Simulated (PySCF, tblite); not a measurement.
# C₆H₇B: diradical character, part 2 of 4

tblite 0.8.0 and PySCF 2.14.0. Atoms count from 0. Earlier steps stand in the parts before.

## 8. Diradical character (C6H7B (triplet)): LC-wPBE/def2-SVP, geometry of multiplicity 1

Job settings and geometry (Å):

```
{"job": {"kind": "bs", "xc": "LC-wPBE", "basis": "def2-SVP", "rks": true, "grid": 1}, "charge": 0, "high_spin_multiplicity": 3}
B      3.054489     0.740403     0.749125
C      1.701708     0.199879     0.387390
C      0.603859    -0.261231     0.090789
C     -0.686404    -0.762295    -0.260330
C     -0.941955    -2.085485    -0.146255
C     -1.708735     0.180697    -0.737828
C     -1.532302     1.499044    -0.872278
H      3.282980     1.921985     0.644494
H      3.917273    -0.006746     1.145249
H     -1.924044    -2.488133    -0.408835
H     -0.178852    -2.779991     0.208994
H     -2.673576    -0.271073    -0.991830
H     -0.577204     1.971141    -0.624200
H     -2.338591     2.140757    -1.233817
```

Level: LC-wPBE/def2-SVP high-spin, broken-symmetry and restricted single points, gas phase.

What it wrote:

```text
high-spin state, multiplicity 3
final grid: 53568 points
cycle   1  E = -257.0826361910  dE = -2.876e-02  |g| = 5.309e-02  |ddm| = 5.878e-01
cycle   2  E = -257.0862691556  dE = -3.633e-03  |g| = 2.922e-02  |ddm| = 1.192e-01
cycle   3  E = -257.0875728572  dE = -1.304e-03  |g| = 1.900e-02  |ddm| = 5.276e-02
cycle   4  E = -257.0886987338  dE = -1.126e-03  |g| = 1.395e-02  |ddm| = 6.331e-02
cycle   5  E = -257.0892457201  dE = -5.470e-04  |g| = 7.049e-03  |ddm| = 4.563e-02
cycle   6  E = -257.0894825389  dE = -2.368e-04  |g| = 2.630e-03  |ddm| = 4.386e-02
cycle   7  E = -257.0895087232  dE = -2.618e-05  |g| = 1.614e-03  |ddm| = 1.249e-02
cycle   8  E = -257.0895188975  dE = -1.017e-05  |g| = 9.406e-04  |ddm| = 6.983e-03
cycle   9  E = -257.0895237508  dE = -4.853e-06  |g| = 4.094e-04  |ddm| = 6.057e-03
cycle  10  E = -257.0895246633  dE = -9.125e-07  |g| = 1.950e-04  |ddm| = 2.424e-03
cycle  11  E = -257.0895248472  dE = -1.839e-07  |g| = 1.479e-04  |ddm| = 8.483e-04
cycle  12  E = -257.0895249247  dE = -7.750e-08  |g| = 8.161e-05  |ddm| = 5.880e-04
cycle  13  E = -257.0895249738  dE = -4.908e-08  |g| = 5.992e-05  |ddm| = 4.330e-04
cycle  14  E = -257.0895250129  dE = -3.904e-08  |g| = 4.880e-05  |ddm| = 3.011e-04
cycle  15  E = -257.0895250325  dE = -1.960e-08  |g| = 2.746e-05  |ddm| = 3.899e-04
cycle  16  E = -257.0895250395  dE = -6.998e-09  |g| = 1.667e-05  |ddm| = 2.754e-04
converged SCF energy = -257.0895250395

broken-symmetry state, M_S = 0, start: spins of the second site flipped
final grid: 53568 points
cycle   1  E = -257.1491478520  dE = -7.119e-02  |g| = 7.799e-02  |ddm| = 3.891e-01
cycle   2  E = -257.1699517196  dE = -2.080e-02  |g| = 4.702e-02  |ddm| = 2.012e-01
cycle   3  E = -257.1806821199  dE = -1.073e-02  |g| = 3.075e-02  |ddm| = 1.841e-01
cycle   4  E = -257.1841629735  dE = -3.481e-03  |g| = 1.969e-02  |ddm| = 1.046e-01
cycle   5  E = -257.1855052357  dE = -1.342e-03  |g| = 1.524e-02  |ddm| = 5.679e-02
cycle   6  E = -257.1867462060  dE = -1.241e-03  |g| = 1.084e-02  |ddm| = 6.573e-02
cycle   7  E = -257.1879215852  dE = -1.175e-03  |g| = 7.087e-03  |ddm| = 8.818e-02
cycle   8  E = -257.1883883696  dE = -4.668e-04  |g| = 5.241e-03  |ddm| = 5.041e-02
cycle   9  E = -257.1887868606  dE = -3.985e-04  |g| = 3.766e-03  |ddm| = 6.104e-02
cycle  10  E = -257.1890332094  dE = -2.463e-04  |g| = 2.374e-03  |ddm| = 6.155e-02
cycle  11  E = -257.1891186555  dE = -8.545e-05  |g| = 1.208e-03  |ddm| = 5.126e-02
cycle  12  E = -257.1891262713  dE = -7.616e-06  |g| = 6.075e-04  |ddm| = 1.238e-02
cycle  13  E = -257.1891283537  dE = -2.082e-06  |g| = 3.817e-04  |ddm| = 3.304e-03
cycle  14  E = -257.1891288676  dE = -5.139e-07  |g| = 2.687e-04  |ddm| = 1.358e-03
cycle  15  E = -257.1891292186  dE = -3.510e-07  |g| = 1.748e-04  |ddm| = 1.260e-03
cycle  16  E = -257.1891293705  dE = -1.519e-07  |g| = 1.067e-04  |ddm| = 7.637e-04
cycle  17  E = -257.1891294277  dE = -5.719e-08  |g| = 7.422e-05  |ddm| = 5.056e-04
cycle  18  E = -257.1891294538  dE = -2.604e-08  |g| = 4.982e-05  |ddm| = 3.050e-04
cycle  19  E = -257.1891294702  dE = -1.641e-08  |g| = 2.621e-05  |ddm| = 3.258e-04
cycle  20  E = -257.1891294742  dE = -4.053e-09  |g| = 1.611e-05  |ddm| = 1.551e-04
converged SCF energy = -257.1891294742

<S^2> high spin = 2.0924, broken symmetry = 0.0000
E(HS) - E(BS) = 21860.65 cm-1
J_noodleman = -21860.65 cm-1
J_unprojected = -10930.32 cm-1
J_yamaguchi = -10447.48 cm-1

restricted closed-shell singlet
final grid: 53568 points
cycle   1  E = -257.1713532232  dE = -1.515e-02  |g| = 2.441e-01  |ddm| = 5.090e-01
cycle   2  E = -257.1730698971  dE = -1.717e-03  |g| = 2.398e-01  |ddm| = 4.930e-01
cycle   3  E = -257.1887234256  dE = -1.565e-02  |g| = 2.495e-02  |ddm| = 2.310e-01
cycle   4  E = -257.1889910824  dE = -2.677e-04  |g| = 1.678e-02  |ddm| = 4.404e-02
cycle   5  E = -257.1891168127  dE = -1.257e-04  |g| = 4.532e-03  |ddm| = 3.120e-02
cycle   6  E = -257.1891269157  dE = -1.010e-05  |g| = 1.467e-03  |ddm| = 8.102e-03
cycle   7  E = -257.1891289568  dE = -2.041e-06  |g| = 5.121e-04  |ddm| = 4.016e-03
cycle   8  E = -257.1891294151  dE = -4.583e-07  |g| = 2.085e-04  |ddm| = 1.926e-03
cycle   9  E = -257.1891294710  dE = -5.596e-08  |g| = 7.310e-05  |ddm| = 6.955e-04
cycle  10  E = -257.1891294749  dE = -3.870e-09  |g| = 3.274e-05  |ddm| = 1.591e-04
converged SCF energy = -257.1891294749
```

Run time: 37 s. Hardware: 1 thread of Arm Neoverse V2, shared host; peak memory 0.56 GiB.

The broken-symmetry state collapsed to a closed shell, so its J has no meaning.

In short:

| quantity | value |
| --- | --- |
| closed shell less high spin | -62.5 kcal/mol |

## 9. Diradical character (C₆H₇B (triplet)): B3LYP/def2-SVP, geometry of multiplicity 1

The job, as its differences from that of step 8:

```diff
@@ -1,2 +1,2 @@
-{"job": {"kind": "bs", "xc": "LC-wPBE", "basis": "def2-SVP", "rks": true, "grid": 1}, "charge": 0, "high_spin_multiplicity": 3}
+{"job": {"kind": "bs", "xc": "B3LYP", "basis": "def2-SVP", "rks": true, "grid": 1}, "charge": 0, "high_spin_multiplicity": 3}
 B      3.054489     0.740403     0.749125
```

Method: B3LYP/def2-SVP high-spin, broken-symmetry and restricted single points, gas phase.

What it wrote:

```text
high-spin state, multiplicity 3
final grid: 53568 points
cycle   1  E = -257.3002274160  dE = -4.548e-02  |g| = 7.313e-02  |ddm| = 1.069e+00
cycle   2  E = -257.3063087440  dE = -6.081e-03  |g| = 5.567e-02  |ddm| = 2.151e-01
cycle   3  E = -257.3090519091  dE = -2.743e-03  |g| = 2.381e-02  |ddm| = 1.132e-01
cycle   4  E = -257.3098098598  dE = -7.580e-04  |g| = 2.595e-02  |ddm| = 7.444e-02
cycle   5  E = -257.3106123557  dE = -8.025e-04  |g| = 1.010e-02  |ddm| = 7.735e-02
cycle   6  E = -257.3107008136  dE = -8.846e-05  |g| = 5.523e-03  |ddm| = 1.922e-02
cycle   7  E = -257.3107309991  dE = -3.019e-05  |g| = 2.421e-03  |ddm| = 1.168e-02
cycle   8  E = -257.3107425197  dE = -1.152e-05  |g| = 1.095e-03  |ddm| = 8.934e-03
cycle   9  E = -257.3107469765  dE = -4.457e-06  |g| = 6.454e-04  |ddm| = 6.095e-03
cycle  10  E = -257.3107483509  dE = -1.374e-06  |g| = 5.010e-04  |ddm| = 3.688e-03
cycle  11  E = -257.3107488821  dE = -5.312e-07  |g| = 1.949e-04  |ddm| = 2.098e-03
cycle  12  E = -257.3107490779  dE = -1.957e-07  |g| = 9.589e-05  |ddm| = 1.652e-03
cycle  13  E = -257.3107491119  dE = -3.407e-08  |g| = 5.663e-05  |ddm| = 5.316e-04
cycle  14  E = -257.3107491252  dE = -1.329e-08  |g| = 1.965e-05  |ddm| = 4.451e-04
cycle  15  E = -257.3107491261  dE = -8.613e-10  |g| = 2.693e-05  |ddm| = 1.865e-04
converged SCF energy = -257.3107491261

broken-symmetry state, M_S = 0, start: spins of the second site flipped
final grid: 53568 points
cycle   1  E = -257.3929467332  dE = -8.721e-02  |g| = 6.773e-02  |ddm| = 6.435e-01
cycle   2  E = -257.4009006475  dE = -7.954e-03  |g| = 5.985e-02  |ddm| = 2.389e-01
cycle   3  E = -257.4042388578  dE = -3.338e-03  |g| = 2.792e-02  |ddm| = 9.931e-02
cycle   4  E = -257.4056294022  dE = -1.391e-03  |g| = 2.214e-02  |ddm| = 6.035e-02
cycle   5  E = -257.4069972145  dE = -1.368e-03  |g| = 1.314e-02  |ddm| = 7.526e-02
cycle   6  E = -257.4075606479  dE = -5.634e-04  |g| = 1.222e-02  |ddm| = 5.482e-02
cycle   7  E = -257.4079416491  dE = -3.810e-04  |g| = 5.193e-03  |ddm| = 5.364e-02
cycle   8  E = -257.4080170229  dE = -7.537e-05  |g| = 1.879e-03  |ddm| = 2.532e-02
cycle   9  E = -257.4080273017  dE = -1.028e-05  |g| = 1.120e-03  |ddm| = 8.152e-03
cycle  10  E = -257.4080299355  dE = -2.634e-06  |g| = 6.536e-04  |ddm| = 3.450e-03
cycle  11  E = -257.4080310289  dE = -1.093e-06  |g| = 4.533e-04  |ddm| = 2.581e-03
cycle  12  E = -257.4080313473  dE = -3.184e-07  |g| = 1.874e-04  |ddm| = 1.354e-03
cycle  13  E = -257.4080313990  dE = -5.173e-08  |g| = 8.113e-05  |ddm| = 5.908e-04
cycle  14  E = -257.4080314069  dE = -7.824e-09  |g| = 2.798e-05  |ddm| = 1.772e-04
converged SCF energy = -257.4080314069

<S^2> high spin = 2.0191, broken symmetry = 0.0000
E(HS) - E(BS) = 21350.99 cm-1
J_noodleman = -21350.99 cm-1
J_unprojected = -10675.50 cm-1
J_yamaguchi = -10574.46 cm-1

restricted closed-shell singlet
final grid: 53568 points
cycle   1  E = -257.3706930340  dE =  2.339e-02  |g| = 3.293e-01  |ddm| = 5.665e-01
cycle   2  E = -257.2083492048  dE =  1.623e-01  |g| = 7.971e-01  |ddm| = 1.140e+00
cycle   3  E = -257.4059137952  dE = -1.976e-01  |g| = 9.069e-02  |ddm| = 7.858e-01
cycle   4  E = -257.4075119887  dE = -1.598e-03  |g| = 4.332e-02  |ddm| = 1.147e-01
cycle   5  E = -257.4079436630  dE = -4.317e-04  |g| = 1.691e-02  |ddm| = 5.110e-02
cycle   6  E = -257.4080291222  dE = -8.546e-05  |g| = 2.800e-03  |ddm| = 1.901e-02
cycle   7  E = -257.4080309713  dE = -1.849e-06  |g| = 1.271e-03  |ddm| = 4.036e-03
cycle   8  E = -257.4080313944  dE = -4.231e-07  |g| = 1.975e-04  |ddm| = 1.369e-03
cycle   9  E = -257.4080314091  dE = -1.474e-08  |g| = 4.105e-05  |ddm| = 3.830e-04
cycle  10  E = -257.4080314098  dE = -6.945e-10  |g| = 1.622e-05  |ddm| = 1.018e-04
converged SCF energy = -257.4080314098
```

Run time: 16 s. Hardware: 1 thread of Arm Neoverse V2, shared host; peak memory 0.55 GiB.

The broken-symmetry state collapsed to a closed shell, so its J has no meaning.

From this job:

| quantity | value |
| --- | --- |
| closed shell less high spin | -61.0 kcal/mol |

## 10. Diradical character (C6H7B (triplet)): B3LYP/def2-SVP, other SCF options, geometry of multiplicity 1

The job, as its differences from that of step 9:

```diff
@@ -1,2 +1,2 @@
-{"job": {"kind": "bs", "xc": "B3LYP", "basis": "def2-SVP", "rks": true, "grid": 1}, "charge": 0, "high_spin_multiplicity": 3}
+{"job": {"kind": "bs", "xc": "B3LYP", "basis": "def2-SVP", "rks": true, "grid": 1, "scf": {"guess": "huckel", "max_cycle": 98}}, "charge": 0, "high_spin_multiplicity": 3}
 B      3.054489     0.740403     0.749125
```

With the program's defaults for keys left out, this is: B3LYP/def2-SVP high-spin, broken-symmetry and restricted single points, gas phase.

What it wrote:

```text
high-spin state, multiplicity 3
final grid: 53568 points
cycle   1  E = -255.7704742073  dE = -1.513e+00  |g| = 1.497e+00  |ddm| = 4.281e+00
cycle   2  E = -250.1620496705  dE =  5.608e+00  |g| = 3.010e+00  |ddm| = 2.025e+01
cycle   3  E = -256.8921409472  dE = -6.730e+00  |g| = 6.260e-01  |ddm| = 2.013e+01
cycle   4  E = -256.6392656704  dE =  2.529e-01  |g| = 8.980e-01  |ddm| = 1.690e+00
cycle   5  E = -257.2425791828  dE = -6.033e-01  |g| = 3.003e-01  |ddm| = 1.073e+00
cycle   6  E = -257.2712757834  dE = -2.870e-02  |g| = 2.063e-01  |ddm| = 5.247e-01
cycle   7  E = -257.3037927734  dE = -3.252e-02  |g| = 8.288e-02  |ddm| = 3.673e-01
cycle   8  E = -257.3087329783  dE = -4.940e-03  |g| = 2.414e-02  |ddm| = 1.286e-01
cycle   9  E = -257.3098433916  dE = -1.110e-03  |g| = 1.645e-02  |ddm| = 9.200e-02
cycle  10  E = -257.3102018333  dE = -3.584e-04  |g| = 7.670e-03  |ddm| = 3.067e-02
cycle  11  E = -257.3105229708  dE = -3.211e-04  |g| = 6.214e-03  |ddm| = 5.254e-02
cycle  12  E = -257.3106649399  dE = -1.420e-04  |g| = 3.939e-03  |ddm| = 3.256e-02
cycle  13  E = -257.3107234691  dE = -5.853e-05  |g| = 2.019e-03  |ddm| = 2.343e-02
cycle  14  E = -257.3107443784  dE = -2.091e-05  |g| = 1.238e-03  |ddm| = 1.696e-02
cycle  15  E = -257.3107476481  dE = -3.270e-06  |g| = 8.959e-04  |ddm| = 6.894e-03
cycle  16  E = -257.3107485226  dE = -8.745e-07  |g| = 7.850e-04  |ddm| = 3.419e-03
cycle  17  E = -257.3107488941  dE = -3.715e-07  |g| = 2.885e-04  |ddm| = 1.024e-03
cycle  18  E = -257.3107490535  dE = -1.595e-07  |g| = 1.255e-04  |ddm| = 1.021e-03
cycle  19  E = -257.3107491157  dE = -6.213e-08  |g| = 6.883e-05  |ddm| = 1.285e-03
cycle  20  E = -257.3107491210  dE = -5.339e-09  |g| = 4.515e-05  |ddm| = 3.491e-04
converged SCF energy = -257.3107491210

broken-symmetry state, M_S = 0, start: spins of the second site flipped
final grid: 53568 points
cycle   1  E = -257.3929454172  dE = -8.720e-02  |g| = 6.774e-02  |ddm| = 6.435e-01
cycle   2  E = -257.4009035585  dE = -7.958e-03  |g| = 5.980e-02  |ddm| = 2.389e-01
cycle   3  E = -257.4042401904  dE = -3.337e-03  |g| = 2.789e-02  |ddm| = 9.925e-02
cycle   4  E = -257.4056292255  dE = -1.389e-03  |g| = 2.217e-02  |ddm| = 6.034e-02
cycle   5  E = -257.4069967215  dE = -1.367e-03  |g| = 1.314e-02  |ddm| = 7.521e-02
cycle   6  E = -257.4075609833  dE = -5.643e-04  |g| = 1.221e-02  |ddm| = 5.488e-02
cycle   7  E = -257.4079416471  dE = -3.807e-04  |g| = 5.196e-03  |ddm| = 5.362e-02
cycle   8  E = -257.4080170250  dE = -7.538e-05  |g| = 1.876e-03  |ddm| = 2.532e-02
cycle   9  E = -257.4080273148  dE = -1.029e-05  |g| = 1.114e-03  |ddm| = 8.160e-03
cycle  10  E = -257.4080299421  dE = -2.627e-06  |g| = 6.511e-04  |ddm| = 3.449e-03
cycle  11  E = -257.4080310320  dE = -1.090e-06  |g| = 4.533e-04  |ddm| = 2.581e-03
cycle  12  E = -257.4080313471  dE = -3.151e-07  |g| = 1.886e-04  |ddm| = 1.344e-03
cycle  13  E = -257.4080313990  dE = -5.191e-08  |g| = 8.105e-05  |ddm| = 5.903e-04
cycle  14  E = -257.4080314069  dE = -7.839e-09  |g| = 2.798e-05  |ddm| = 1.776e-04
converged SCF energy = -257.4080314069

<S^2> high spin = 2.0191, broken symmetry = 0.0000
E(HS) - E(BS) = 21350.99 cm-1
J_noodleman = -21350.99 cm-1
J_unprojected = -10675.50 cm-1
J_yamaguchi = -10574.59 cm-1

restricted closed-shell singlet
final grid: 53568 points
cycle   1  E = -256.2322289419  dE = -1.617e+00  |g| = 1.944e+00  |ddm| = 5.685e+00
cycle   2  E = -253.4895341585  dE =  2.743e+00  |g| = 3.117e+00  |ddm| = 8.358e+00
cycle   3  E = -256.9927139086  dE = -3.503e+00  |g| = 1.030e+00  |ddm| = 7.816e+00
cycle   4  E = -257.3488777188  dE = -3.562e-01  |g| = 4.760e-01  |ddm| = 1.644e+00
cycle   5  E = -257.4002335737  dE = -5.136e-02  |g| = 1.611e-01  |ddm| = 6.468e-01
cycle   6  E = -257.4051451563  dE = -4.912e-03  |g| = 9.308e-02  |ddm| = 2.525e-01
cycle   7  E = -257.4078117315  dE = -2.667e-03  |g| = 2.781e-02  |ddm| = 1.077e-01
cycle   8  E = -257.4080160202  dE = -2.043e-04  |g| = 7.024e-03  |ddm| = 3.800e-02
cycle   9  E = -257.4080297189  dE = -1.370e-05  |g| = 2.313e-03  |ddm| = 1.126e-02
cycle  10  E = -257.4080313293  dE = -1.610e-06  |g| = 5.316e-04  |ddm| = 2.738e-03
cycle  11  E = -257.4080313943  dE = -6.495e-08  |g| = 2.340e-04  |ddm| = 7.084e-04
cycle  12  E = -257.4080314088  dE = -1.448e-08  |g| = 5.975e-05  |ddm| = 2.640e-04
cycle  13  E = -257.4080314097  dE = -9.206e-10  |g| = 2.473e-05  |ddm| = 7.971e-05
converged SCF energy = -257.4080314097
```

Run time: 17 s. Hardware: 1 thread of Arm Neoverse V2, shared host; peak memory 0.55 GiB.

The broken-symmetry state collapsed to a closed shell, so its J has no meaning.

Key values:

| quantity | value |
| --- | --- |
| closed shell less high spin | -61.0 kcal/mol |

## 11. Diradical character (C6H7B (triplet)): CASSCF and SC-NEVPT2/def2-SVP, X2C (2,2), geometry of multiplicity 1

The job, as its differences from that of step 10:

```diff
@@ -1,2 +1,2 @@
-{"job": {"kind": "bs", "xc": "B3LYP", "basis": "def2-SVP", "rks": true, "grid": 1, "scf": {"guess": "huckel", "max_cycle": 98}}, "charge": 0, "high_spin_multiplicity": 3}
+{"job": {"kind": "cas", "basis": "def2-SVP", "active": "magnetic", "x2c": true, "xc": "B3LYP"}, "charge": 0, "high_spin_multiplicity": 3}
 B      3.054489     0.740403     0.749125
```

With the program's defaults for keys left out, this is: CASSCF and SC-NEVPT2/def2-SVP spin states, scalar X2C, gas phase.

What it wrote:

```text
start orbitals: natural orbitals of the high-spin B3LYP determinant (converged)
active space: 2 electrons in 2 orbitals, 23 closed; orbitals optimised for multiplicities 3 1
macro   0  E = -255.6763390453  dE =  0.000e+00  |g| = 7.924e-01
macro   1  E = -255.7115752641  dE = -3.524e-02  |g| = 1.536e-01
macro   2  E = -255.7168215425  dE = -5.246e-03  |g| = 9.441e-02
macro   3  E = -255.7195862596  dE = -2.765e-03  |g| = 9.235e-02
macro   4  E = -255.7218746410  dE = -2.288e-03  |g| = 6.480e-02
macro   5  E = -255.7226465667  dE = -7.719e-04  |g| = 3.253e-02
macro   6  E = -255.7228671789  dE = -2.206e-04  |g| = 1.419e-02
macro   7  E = -255.7228962745  dE = -2.910e-05  |g| = 5.993e-03
macro   8  E = -255.7229104262  dE = -1.415e-05  |g| = 4.491e-03
macro   9  E = -255.7229131525  dE = -2.726e-06  |g| = 2.177e-03
macro  10  E = -255.7229137435  dE = -5.909e-07  |g| = 5.108e-04
macro  11  E = -255.7229137941  dE = -5.065e-08  |g| = 2.761e-04
CASSCF converged, mean energy = -255.7229137941
2S+1 = 3  root 0  E(CAS) = -255.66140922  E(NEVPT2) = -256.49260932  occupations 1.000 1.000
2S+1 = 1  root 0  E(CAS) = -255.78441836  E(NEVPT2) = -256.62158911  occupations 1.901 0.099
2S+1 = 1  root 1  E(CAS) = -255.46060496  E(NEVPT2) = -256.41001474  occupations 1.134 0.866
2S+1 = 1  root 2  E(CAS) = -255.31922596  E(NEVPT2) = -256.28240078  occupations 1.905 0.095
D(spin-spin) = -0.2755 cm-1, E/D = 0.059
D(spin-orbit) = 0.0000 cm-1, D(total) = -0.2755 cm-1, E/D = 0.059
```

Wall time 15 s (1 thread of Arm Neoverse V2, shared host); peak memory 0.6 GiB.

In short:

| quantity | value |
| --- | --- |
| low less high spin (NEVPT2) | -80.9 kcal/mol |
| diradical index y0 | 0.10 |
| zero-field D | -0.276 cm⁻¹ |

## 12. Diradical character (C6H7B (+2) (triplet)): CASSCF and SC-NEVPT2/def2-SVP (4,4), other SCF options, geometry of multiplicity 1

The job, as its differences from that of step 11:

```diff
@@ -1,2 +1,2 @@
-{"job": {"kind": "cas", "basis": "def2-SVP", "active": "magnetic", "x2c": true, "xc": "B3LYP"}, "charge": 0, "high_spin_multiplicity": 3}
+{"job": {"kind": "cas", "basis": "def2-SVP", "active": "natural", "max": 6, "scf": {"max_cycle": 74}, "max_cycle": 30}, "charge": 2, "high_spin_multiplicity": 3}
 B      3.054489     0.740403     0.749125
```

Level: CASSCF and SC-NEVPT2/def2-SVP spin states, gas phase.

What it wrote:

```text
start orbitals: natural orbitals of the high-spin HF determinant (converged)
active space: 4 electrons in 4 orbitals, 21 closed; orbitals optimised for multiplicities 3 1
macro   0  E = -254.9015118731  dE =  0.000e+00  |g| = 4.586e-02
macro   1  E = -254.9039864391  dE = -2.475e-03  |g| = 2.665e-02
macro   2  E = -254.9071401747  dE = -3.154e-03  |g| = 8.456e-02
macro   3  E = -254.9088293393  dE = -1.689e-03  |g| = 6.021e-02
macro   4  E = -254.9101350396  dE = -1.306e-03  |g| = 4.225e-02
macro   5  E = -254.9105858859  dE = -4.508e-04  |g| = 2.032e-02
macro   6  E = -254.9107519080  dE = -1.660e-04  |g| = 1.168e-02
macro   7  E = -254.9107823068  dE = -3.040e-05  |g| = 4.021e-03
macro   8  E = -254.9107875413  dE = -5.234e-06  |g| = 2.468e-03
macro   9  E = -254.9107903238  dE = -2.783e-06  |g| = 2.115e-03
macro  10  E = -254.9107912449  dE = -9.211e-07  |g| = 1.655e-03
macro  11  E = -254.9107918135  dE = -5.686e-07  |g| = 7.291e-04
macro  12  E = -254.9107919774  dE = -1.639e-07  |g| = 3.681e-04
macro  13  E = -254.9107920086  dE = -3.118e-08  |g| = 1.857e-04
CASSCF converged, mean energy = -254.9107920086
2S+1 = 3  root 0  E(CAS) = -254.91115173  E(NEVPT2) = -255.64470255  occupations 1.944 1.000 0.997 0.060
2S+1 = 3  root 1  E(CAS) = -254.76750529  E(NEVPT2) = -255.54334498  occupations 1.635 1.091 1.000 0.274
2S+1 = 1  root 0  E(CAS) = -254.91043229  E(NEVPT2) = -255.64392363  occupations 1.943 1.000 0.996 0.060
2S+1 = 1  root 1  E(CAS) = -254.77651379  E(NEVPT2) = -255.66124789  occupations 2.000 1.782 0.213 0.004
2S+1 = 1  root 2  E(CAS) = -254.76529110  E(NEVPT2) = -255.54270339  occupations 1.636 1.091 1.000 0.273
D(spin-spin) = -0.0509 cm-1, E/D = 0.075
D(spin-orbit) = -0.0009 cm-1, D(total) = -0.0504 cm-1, E/D = 0.085
```

Wall time 8 s (1 thread of Arm Neoverse V2, shared host); peak memory 0.6 GiB.

What is wrong: the input is at fault (wrong charge), so its values are no properties of the molecule.

[end of part 2 of 4]
